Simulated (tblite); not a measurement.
# CSeClF (SMILES FC(Cl)=[Se]): IPEA1-xTB

Aim: the electronic atomisation energy of CSeClF at IPEA1-xTB, from 5 runs. The job is set up through a Python script.

The results are computed with tblite 0.8.0.

17 further runs of the same task are left out: 17 set aside as unsound or not needed.

## (1) The molecule

CSeClF: 4 atoms, total charge 0, spin state singlet. SMILES: `FC(Cl)=[Se]`. The shape comes from GFN2-xTB, which is rough for such elements, and wasn't checked as a minimum.

Bond lengths: F1–C2 1.327 Å, C2–Cl3 1.698 Å, C2–Se4 1.738 Å. Angles: F1–C2–Cl3 111.2°, F1–C2–Se4 121.6°, Cl3–C2–Se4 127.2°.

## (2) Energy and gradient at IPEA1-xTB

start.xyz

```xyz
4
start geometry
F     -0.261460     0.702200     1.154880
C     -0.026410     0.038770     0.030280
Cl     1.184500    -1.131040     0.247830
Se    -0.896630     0.390070    -1.432990
```

xtb_job.py

```python
import json
import numpy as np
from tblite.interface import Calculator
from tblite.interface import symbols_to_numbers

symbols = list(map(str, np.loadtxt("start.xyz", skiprows=2, usecols=0, dtype=str, ndmin=1)))
numbers = np.array(symbols_to_numbers(symbols))
positions = np.loadtxt("start.xyz", skiprows=2, usecols=(1, 2, 3), ndmin=2) / 0.5291772

calculator = Calculator("IPEA1-xTB", numbers, positions, charge=0, uhf=0)
calculator.set("verbosity", 0)
calculator.set("accuracy", 0.1)
calculator.add("spin-polarization", 1.0)
sp = calculator.singlepoint()

print(f"total energy: {sp.get('energy'):.8f} Eh")
eps = np.atleast_2d(sp.get("orbital-energies")) * 27.211386
occ = np.atleast_2d(sp.get("orbital-occupations"))
filled = occ.sum(axis=0) if eps.shape[0] == 1 else occ[0]
homo = np.nonzero(filled > 0.5)[0].max()
print(f"HOMO {eps[0, homo]:.4f} eV")
if homo + 1 < eps.shape[1]:
    print(f"LUMO {eps[0, homo + 1]:.4f} eV, gap {eps[0, homo + 1] - eps[0, homo]:.4f} eV")
mu = sp.get("dipole") * 2.541746
print(f"|mu|: {np.linalg.norm(mu):.4f} D, components " + " ".join(f"{c:.4f}" for c in mu))
q = sp.get("charges")
g = sp.get("gradient")
print("atom     charge      dE/dx        dE/dy        dE/dz   (Eh/bohr)")
for i, s in enumerate(symbols):
    print(f"{s:<2}{i + 1:<3} {q[i]:9.4f} {g[i, 0]:12.7f} {g[i, 1]:12.7f} {g[i, 2]:12.7f}")
print(f"gradient norm {np.linalg.norm(g):.6f} Eh/bohr")
out = {k: np.asarray(sp.get(k)).tolist() for k in ("energy", "gradient", "charges", "dipole", "orbital-energies", "orbital-occupations")}
out.update(symbols=symbols, positions=(positions * 0.529177210903).tolist())
json.dump(out, open("results.json", "w"))
```

Launch:

```console
$ python xtb_job.py
```

What it wrote:

```text
total energy: -15.62308544 Eh
HOMO -11.4567 eV
LUMO -8.8554 eV, gap 2.6012 eV
|mu|: 0.2894 D, components 0.0738 -0.1615 -0.2285
atom     charge      dE/dx        dE/dy        dE/dz   (Eh/bohr)
F 1     -0.0999   -0.0080057    0.0157536    0.0200397
C 2      0.2006   -0.0158356    0.0063681   -0.0268078
Cl3     -0.0294    0.0229623   -0.0227818    0.0025495
Se4     -0.0713    0.0008791    0.0006600    0.0042185
gradient norm 0.052874 Eh/bohr
```

Run time: 0.17 s. Hardware: 1 thread of Intel Xeon at 2.70GHz, shared host.

## (3) The C atom: the energy at IPEA1-xTB

start.xyz

```xyz
1
start geometry
C      0.000000     0.000000     0.000000
```

xtb_job.py

```python
import json
import numpy as np
from tblite.interface import Calculator
from tblite.interface import symbols_to_numbers

symbols = list(map(str, np.loadtxt("start.xyz", skiprows=2, usecols=0, dtype=str, ndmin=1)))
numbers = np.array(symbols_to_numbers(symbols))
positions = np.loadtxt("start.xyz", skiprows=2, usecols=(1, 2, 3), ndmin=2) / 0.529177210903

xtb = Calculator("IPEA1-xTB", numbers, positions, charge=0, uhf=2)
xtb.set("verbosity", 0)
xtb.set("accuracy", 0.1)
xtb.add("spin-polarization", 1.0)
wfn = xtb.singlepoint()

print(f"total energy: {wfn.get('energy') * 2625.4996:.8f} kJ/mol")
eps = np.atleast_2d(wfn.get("orbital-energies")) * 27.211386
occ = np.atleast_2d(wfn.get("orbital-occupations"))
filled = occ.sum(axis=0) if eps.shape[0] == 1 else occ[0]
homo = np.nonzero(filled > 0.5)[0].max()
print(f"HOMO {eps[0, homo]:.4f} eV")
if homo + 1 < eps.shape[1]:
    print(f"LUMO {eps[0, homo + 1]:.4f} eV, gap {eps[0, homo + 1] - eps[0, homo]:.4f} eV")
mu = wfn.get("dipole") * 2.541746
print(f"|mu|: {np.linalg.norm(mu):.4f} D, components " + " ".join(f"{c:.4f}" for c in mu))
q = wfn.get("charges")
print("Charges:", " ".join(f"{s}{i + 1}={c:+.4f}" for i, (s, c) in enumerate(zip(symbols, q))))
out = {k: np.asarray(wfn.get(k)).tolist() for k in ("energy", "gradient", "charges", "dipole", "orbital-energies", "orbital-occupations")}
out.update(symbols=symbols, positions=(positions * 0.529177210903).tolist())
json.dump(out, open("results.json", "w"))
```

Run the same way, it converges to -1.93940 Eh (log not shown).

## (4) The Cl atom: a single-point energy at IPEA1-xTB

xtb_job.py

```python
# IPEA1-xTB single point
import json
import numpy as np
from tblite.interface import Calculator

symbols = ["Cl"]
numbers = np.array([17])
positions = np.array([  # bohr
    [0.000000, 0.000000, 0.000000],
])

calculator = Calculator("IPEA1-xTB", numbers, positions, charge=0, uhf=1)
calculator.set("verbosity", 0)
calculator.set("accuracy", 0.1)
calculator.add("spin-polarization", 1.0)
res = calculator.singlepoint()

print(f"total energy: {res.get('energy') * 27.211386:.8f} eV")
eps = np.atleast_2d(res.get("orbital-energies")) * 27.211386
occ = np.atleast_2d(res.get("orbital-occupations"))
filled = occ.sum(axis=0) if eps.shape[0] == 1 else occ[0]
homo = np.nonzero(filled > 0.5)[0].max()
print(f"HOMO {eps[0, homo]:.4f} eV")
if homo + 1 < eps.shape[1]:
    print(f"LUMO {eps[0, homo + 1]:.4f} eV, gap {eps[0, homo + 1] - eps[0, homo]:.4f} eV")
mu = res.get("dipole") * 2.541746
print(f"dipole: {np.linalg.norm(mu):.4f} D, components " + " ".join(f"{c:.4f}" for c in mu))
q = res.get("charges")
print("Charges:", " ".join(f"{s}{i + 1}={c:+.4f}" for i, (s, c) in enumerate(zip(symbols, q))))
out = {k: np.asarray(res.get(k)).tolist() for k in ("energy", "gradient", "charges", "dipole", "orbital-energies", "orbital-occupations")}
out.update(symbols=symbols, positions=(positions * 0.529177210903).tolist())
json.dump(out, open("results.json", "w"))
```

Run the same way, it converges to -4.28127 Eh (log not shown).

## (5) The F atom: a single-point energy at IPEA1-xTB

script.py

```python
# IPEA1-xTB single point
import json
import numpy as np
from tblite.interface import Calculator

symbols = ["F"]
numbers = np.array([9])
positions = np.array([  # bohr
    [0.000000, 0.000000, 0.000000],
])

calc = Calculator("IPEA1-xTB", numbers, positions, charge=0, uhf=1)
calc.set("accuracy", 0.1)
calc.add("spin-polarization", 1.0)
res = calc.singlepoint()

print(f"E(total): {res.get('energy') * 2625.4996:.8f} kJ/mol")
eps = np.atleast_2d(res.get("orbital-energies")) * 27.211386
occ = np.atleast_2d(res.get("orbital-occupations"))
filled = occ.sum(axis=0) if eps.shape[0] == 1 else occ[0]
homo = np.nonzero(filled > 0.5)[0].max()
print(f"HOMO {eps[0, homo]:.4f} eV")
if homo + 1 < eps.shape[1]:
    print(f"LUMO {eps[0, homo + 1]:.4f} eV, gap {eps[0, homo + 1] - eps[0, homo]:.4f} eV")
mu = res.get("dipole") * 2.541746
print(f"|mu|: {np.linalg.norm(mu):.4f} D, components " + " ".join(f"{c:.4f}" for c in mu))
q = res.get("charges")
print("Charges:", " ".join(f"{s}{i + 1}={c:+.4f}" for i, (s, c) in enumerate(zip(symbols, q))))
out = {k: np.asarray(res.get(k)).tolist() for k in ("energy", "gradient", "charges", "dipole", "orbital-energies", "orbital-occupations")}
out.update(symbols=symbols, positions=(positions * 0.529177210903).tolist())
json.dump(out, open("results.json", "w"))
```

Run the same way, it converges to -5.24724 Eh (log not shown).

## (6) The Se atom: a single-point energy at IPEA1-xTB

Edit script.py of step 5 so:

```diff
@@ -1,2 +1,2 @@
-# IPEA1-xTB single point
+"""IPEA1-xTB single point"""
 import json
@@ -5,4 +5,4 @@
 
-symbols = ["F"]
-numbers = np.array([9])
+symbols = ["Se"]
+numbers = np.array([34])
 positions = np.array([  # bohr
@@ -11,3 +11,3 @@
 
-calc = Calculator("IPEA1-xTB", numbers, positions, charge=0, uhf=1)
+calc = Calculator("IPEA1-xTB", numbers, positions, charge=0, uhf=2)
 calc.set("accuracy", 0.1)
@@ -16,3 +16,3 @@
 
-print(f"E(total): {res.get('energy') * 2625.4996:.8f} kJ/mol")
+print(f"Total energy: {res.get('energy') * 2625.4996:.8f} kJ/mol")
 eps = np.atleast_2d(res.get("orbital-energies")) * 27.211386
@@ -25,3 +25,3 @@
 mu = res.get("dipole") * 2.541746
-print(f"|mu|: {np.linalg.norm(mu):.4f} D, components " + " ".join(f"{c:.4f}" for c in mu))
+print(f"Dipole moment: {np.linalg.norm(mu):.4f} D, components " + " ".join(f"{c:.4f}" for c in mu))
 q = res.get("charges")
```

Run the same way, it converges to -3.38850 Eh (log not shown).

## (7) What came out

Level: IPEA1-xTB.

| quantity | value |
| --- | --- |
| molecule: total energy | -15.62309 Eh |
| molecule: dipole moment | 0.29 D |
| molecule: HOMO energy | -11.46 eV |
| molecule: LUMO energy | -8.86 eV |
| molecule: HOMO–LUMO gap | 2.60 eV |
| molecule: largest force on an atom | 1.668 eV/Å |
| C atom: total energy | -1.93940 Eh |
| C atom: dipole moment | 0.00 D |
| C atom: HOMO energy (as the program lists it) | -11.01 eV |
| C atom: LUMO energy (as the program lists it) | -4.73 eV |
| C atom: largest force on an atom | 0.000 eV/Å |
| Cl atom: total energy | -4.28127 Eh |
| Cl atom: dipole moment | 0.00 D |
| Cl atom: HOMO energy (as the program lists it) | -13.90 eV |
| Cl atom: LUMO energy (as the program lists it) | -2.18 eV |
| Cl atom: largest force on an atom | 0.000 eV/Å |
| F atom: total energy | -5.24724 Eh |
| F atom: dipole moment | 0.00 D |
| F atom: HOMO energy (as the program lists it) | -18.25 eV |
| F atom: LUMO energy (as the program lists it) | -6.97 eV |
| F atom: largest force on an atom | 0.000 eV/Å |
| Se atom: total energy | -3.38850 Eh |
| Se atom: dipole moment | 0.00 D |
| Se atom: HOMO energy (as the program lists it) | -12.10 eV |
| Se atom: LUMO energy (as the program lists it) | -1.63 eV |
| Se atom: largest force on an atom | 0.000 eV/Å |
| electronic atomisation energy | 20.862 eV |

**Reading.** Taking the molecule apart into free atoms costs 20.86 eV (2013 kJ/mol), before zero-point energy and without spin-orbit coupling. The largest force (molecule) is 1.67 eV/Å: the shape isn't a stationary point for this species at this level. Tight-binding and semi-empirical models aren't fitted to free atoms, so this value can be far from the true one.
